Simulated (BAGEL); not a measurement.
**One shape, several levels: C7H8OSi (SMILES C1=C[C@H]2C=C[Si@H](C=C2)O1)**

Aim: a comparison of 4 runs (HF/STO-3G, HF/def2-SVP, HF/6-311+G**, PBE0/def2-SVPD) of C7H8OSi. 

The results are computed with BAGEL 1.2.2.

**1. The molecule**

The species is C7H8OSi (17 atoms), meant as a singlet with charge 0. As SMILES, `C1=C[C@H]2C=C[Si@H](C=C2)O1`. The shape is that of a GFN2-xTB optimisation.

Some bond lengths: C1–C2 1.327 Å, C2–C3 1.520 Å, C3–C4 1.510 Å, C4–C5 1.328 Å, C5–Si6 1.881 Å, Si6–C7 1.881 Å, C3–C8 1.510 Å, C7–C8 1.328 Å, C1–O9 1.347 Å, Si6–O9 1.655 Å, C1–H10 1.085 Å, C2–H11 1.079 Å, C3–H12 1.093 Å, C4–H13 1.084 Å, C5–H14 1.080 Å, Si6–H15 1.447 Å. Some angles: C1–C2–C3 126.8°, C2–C1–O9 127.9°, C2–C3–C4 108.9°, C2–C3–C8 108.9°, C4–C3–C8 113.4°, C3–C4–C5 122.1°, C4–C5–Si6 113.5°, C5–Si6–C7 99.1°, C5–Si6–O9 105.1°, C7–Si6–O9 105.1°.

**2. A single-point energy at HF/STO-3G (run 1)**

File job.json:

```json
{ "bagel" : [

{
  "title" : "molecule",
  "basis" : "sto-3g",
  "df_basis" : "cc-pv5z-jkfit",
  "angstrom" : false,
  "geometry" : [
    { "atom" : "C", "xyz" : [    -1.34639207,    -3.37828229,     0.00000000 ] },
    { "atom" : "C", "xyz" : [    -2.76502837,    -1.30954241,     0.00000000 ] },
    { "atom" : "C", "xyz" : [    -1.84080112,     1.41075614,     0.00000000 ] },
    { "atom" : "C", "xyz" : [    -0.34559311,     1.87736732,     2.38581703 ] },
    { "atom" : "C", "xyz" : [     1.97209929,     0.96969406,     2.70487839 ] },
    { "atom" : "Si", "xyz" : [     3.09170532,    -1.04562326,     0.00000000 ] },
    { "atom" : "C", "xyz" : [     1.97209929,     0.96969406,    -2.70487839 ] },
    { "atom" : "C", "xyz" : [    -0.34559311,     1.87736732,    -2.38581703 ] },
    { "atom" : "O", "xyz" : [     1.19523288,    -3.53242725,     0.00000000 ] },
    { "atom" : "H", "xyz" : [    -2.21855737,    -5.23386106,     0.00000000 ] },
    { "atom" : "H", "xyz" : [    -4.78779121,    -1.56849158,     0.00000000 ] },
    { "atom" : "H", "xyz" : [    -3.50122787,     2.64079777,     0.00000000 ] },
    { "atom" : "H", "xyz" : [    -1.30077408,     2.96571728,     3.83410313 ] },
    { "atom" : "H", "xyz" : [     2.98880974,     1.32311064,     4.43777614 ] },
    { "atom" : "H", "xyz" : [     5.54371946,    -2.25514247,     0.00000000 ] },
    { "atom" : "H", "xyz" : [     2.98880974,     1.32311064,    -4.43777614 ] },
    { "atom" : "H", "xyz" : [    -1.30077408,     2.96571728,    -3.83410313 ] }
  ]
},

{
  "title" : "hf",
  "df" : false
},

{
  "title" : "print",
  "file" : "orbitals.molden",
  "orbitals" : true
}

]}
```

Command:

```bash
BAGEL_NUM_THREADS=1 BAGEL job.json > job.out
```

The log of the run:

```text
* using 1 threads per process

  ===============================================================
  ===============================================================

  *** Geometry ***

  { "atom" : "C", "xyz" : [     -1.346392,     -3.378282,      0.000000 ] },
  { "atom" : "C", "xyz" : [     -2.765028,     -1.309542,      0.000000 ] },
  { "atom" : "C", "xyz" : [     -1.840801,      1.410756,      0.000000 ] },
[... 13 lines of this table left out ...]
  { "atom" : "H", "xyz" : [     -1.300774,      2.965717,     -3.834103 ] },

  Number of auxiliary basis functions:     2013

  Since a DF basis is specified, we compute 2- and 3-index integrals:
    o Being stored without compression. Storage requirement is 0.052 GB

  Number of basis functions:       57
  Number of electrons      :       72

    * METHOD: MOLECULE                            12.52

  *** RHF ***

  === Nuclear Repulsion ===
   520.8927395920

      * DIIS with orbital gradients will be used.

  === RHF iteration (sto-3g) ===
      0       -624.97507913          0.02186424           0.75
      1       -625.81949646          0.00679339           0.74
      2       -625.88637786          0.00268727           0.73
[... 11 lines of this table left out ...]
     14       -625.89693682          0.00000001           0.49
    * SCF iteration converged.

    * Permanent dipole moment:
           (   -0.257651,    -0.344621,     0.000000) a.u.

    * METHOD: HF                                  10.11

    * METHOD: PRINT                                0.01

  ===============================================================
```

It took 23 s on 1 thread of Intel Xeon Platinum 8375C at 2.90GHz (Ice Lake), shared host; peak memory 0.15 GiB.

**3. The energy at HF/def2-SVP (density fitting with cc-pv5z-jkfit) (run 2)**

job.json, as its differences from that of step 2:

```diff
@@ -4,3 +4,3 @@
   "title" : "molecule",
-  "basis" : "sto-3g",
+  "basis" : "svp",
   "df_basis" : "cc-pv5z-jkfit",
@@ -29,4 +29,3 @@
 {
-  "title" : "hf",
-  "df" : false
+  "title" : "hf"
 },
```

Command:

```bash
BAGEL_NUM_THREADS=1 BAGEL job.json > job.out
```

The log of the run:

```text
* using 1 threads per process

  ===============================================================
  ===============================================================

  *** Geometry ***

  { "atom" : "C", "xyz" : [     -1.346392,     -3.378282,      0.000000 ] },
  { "atom" : "C", "xyz" : [     -2.765028,     -1.309542,      0.000000 ] },
  { "atom" : "C", "xyz" : [     -1.840801,      1.410756,      0.000000 ] },
[... 13 lines of this table left out ...]
  { "atom" : "H", "xyz" : [     -1.300774,      2.965717,     -3.834103 ] },

  Number of auxiliary basis functions:     2013

  Since a DF basis is specified, we compute 2- and 3-index integrals:
    o Being stored without compression. Storage requirement is 0.465 GB

  Number of basis functions:      170
  Number of electrons      :       72

    * METHOD: MOLECULE                            14.95

  *** RHF ***

  === Nuclear Repulsion ===
   520.8927395920

      * DIIS with orbital gradients will be used.

  === RHF iteration (svp) ===
      0       -632.86202532          0.01053133           1.92
      1       -633.09855144          0.00528689           2.15
      2       -633.14656957          0.00122291           2.00
[... 12 lines of this table left out ...]
     15       -633.15051442          0.00000000           2.03
    * SCF iteration converged.

    * Permanent dipole moment:
           (    0.261750,    -0.480879,     0.000000) a.u.

    * METHOD: HF                                  34.61

    * METHOD: PRINT                                0.08

  ===============================================================
```

It took 50 s on 1 thread of Intel Xeon Platinum 8375C at 2.90GHz (Ice Lake), shared host; peak memory 1.2 GiB.

Run 3 isn't shown in full; the table further down has it.

**4. Energy and forces at PBE0/def2-SVPD (density fitting with cc-pv5z-jkfit) (run 4)**

File job.json:

```json
{ "bagel": [

{
  "title": "molecule",
  "basis": "def2-svpd.json",
  "df_basis": "cc-pv5z-jkfit",
  "angstrom": false,
  "geometry": [
    { "atom": "C", "xyz": [    -1.34639207,    -3.37828229,     0.00000000 ] },
    { "atom": "C", "xyz": [    -2.76502837,    -1.30954241,     0.00000000 ] },
    { "atom": "C", "xyz": [    -1.84080112,     1.41075614,     0.00000000 ] },
    { "atom": "C", "xyz": [    -0.34559311,     1.87736732,     2.38581703 ] },
    { "atom": "C", "xyz": [     1.97209929,     0.96969406,     2.70487839 ] },
    { "atom": "Si", "xyz": [     3.09170532,    -1.04562326,     0.00000000 ] },
    { "atom": "C", "xyz": [     1.97209929,     0.96969406,    -2.70487839 ] },
    { "atom": "C", "xyz": [    -0.34559311,     1.87736732,    -2.38581703 ] },
    { "atom": "O", "xyz": [     1.19523288,    -3.53242725,     0.00000000 ] },
    { "atom": "H", "xyz": [    -2.21855737,    -5.23386106,     0.00000000 ] },
    { "atom": "H", "xyz": [    -4.78779121,    -1.56849158,     0.00000000 ] },
    { "atom": "H", "xyz": [    -3.50122787,     2.64079777,     0.00000000 ] },
    { "atom": "H", "xyz": [    -1.30077408,     2.96571728,     3.83410313 ] },
    { "atom": "H", "xyz": [     2.98880974,     1.32311064,     4.43777614 ] },
    { "atom": "H", "xyz": [     5.54371946,    -2.25514247,     0.00000000 ] },
    { "atom": "H", "xyz": [     2.98880974,     1.32311064,    -4.43777614 ] },
    { "atom": "H", "xyz": [    -1.30077408,     2.96571728,    -3.83410313 ] }
  ]
},

{
  "title": "force",
  "method": [
    { "title": "ks", "xc_func": "pbe0" }
  ]
}

]}
```

The basis set def2-SVPD is read from a file made from the Basis Set Exchange's data (not shown).

Command:

```bash
BAGEL_NUM_THREADS=1 BAGEL job.json > job.out
```

The log of the run:

```text
* using 1 threads per process

  ===============================================================
  ===============================================================

  *** Geometry ***

  { "atom" : "C", "xyz" : [     -1.346392,     -3.378282,      0.000000 ] },
  { "atom" : "C", "xyz" : [     -2.765028,     -1.309542,      0.000000 ] },
  { "atom" : "C", "xyz" : [     -1.840801,      1.410756,      0.000000 ] },
[... 13 lines of this table left out ...]
  { "atom" : "H", "xyz" : [     -1.300774,      2.965717,     -3.834103 ] },

[... 14 lines left out ...]
    * Removing 42037 points whose weight is below 1.00e-10
[... 13 lines left out ...]
    * SCF iteration converged.
[... 1 line left out ...]
    * Permanent dipole moment:
[... 74 lines left out ...]
    * METHOD: FORCE                              189.92

  ===============================================================
```

It took 3.4 min on 1 thread of Intel Xeon Platinum 8375C at 2.90GHz (Ice Lake), shared host; peak memory 7 GiB.

**5. Overview of the runs**

```tsv
run	level	integral approximation	task	energy (Eh)	dipole moment (D)	HOMO energy (eV)	LUMO energy (eV)	wall time
1	HF/STO-3G	none	energy	-625.896937	1.09	-6.29	7.81	23 s
2	HF/def2-SVP (density fitting with cc-pv5z-jkfit)	cc-pv5z-jkfit	energy	-633.150514	1.39	-8.75	2.96	50 s
3	HF/6-311+G** (density fitting with cc-pv5z-jkfit)	cc-pv5z-jkfit	energy	-633.588872	1.46	-8.74	1.56	69 s
4	PBE0/def2-SVPD (density fitting with cc-pv5z-jkfit)	cc-pv5z-jkfit	gradient	-635.392856	1.31	–	–	3.4 min
```

**6. Results**

| quantity | value |
| --- | --- |
| run 4: total energy | -635.39286 Eh |
| run 4: dipole moment | 1.31 D |
| run 4: largest force on an atom | 1.850 eV/Å |

What this shows: The dipole moment (its size) runs from 1.09 D (HF/STO-3G) to 1.46 D (HF/6-311+G**). Over runs 1, 2, 3 the HOMO–LUMO gap runs from 10.31 eV (HF/6-311+G**) to 14.09 eV (HF/STO-3G). In run 1 the basis is minimal, so the values are rough. All runs together took 5.8 min, the longest 3.4 min.
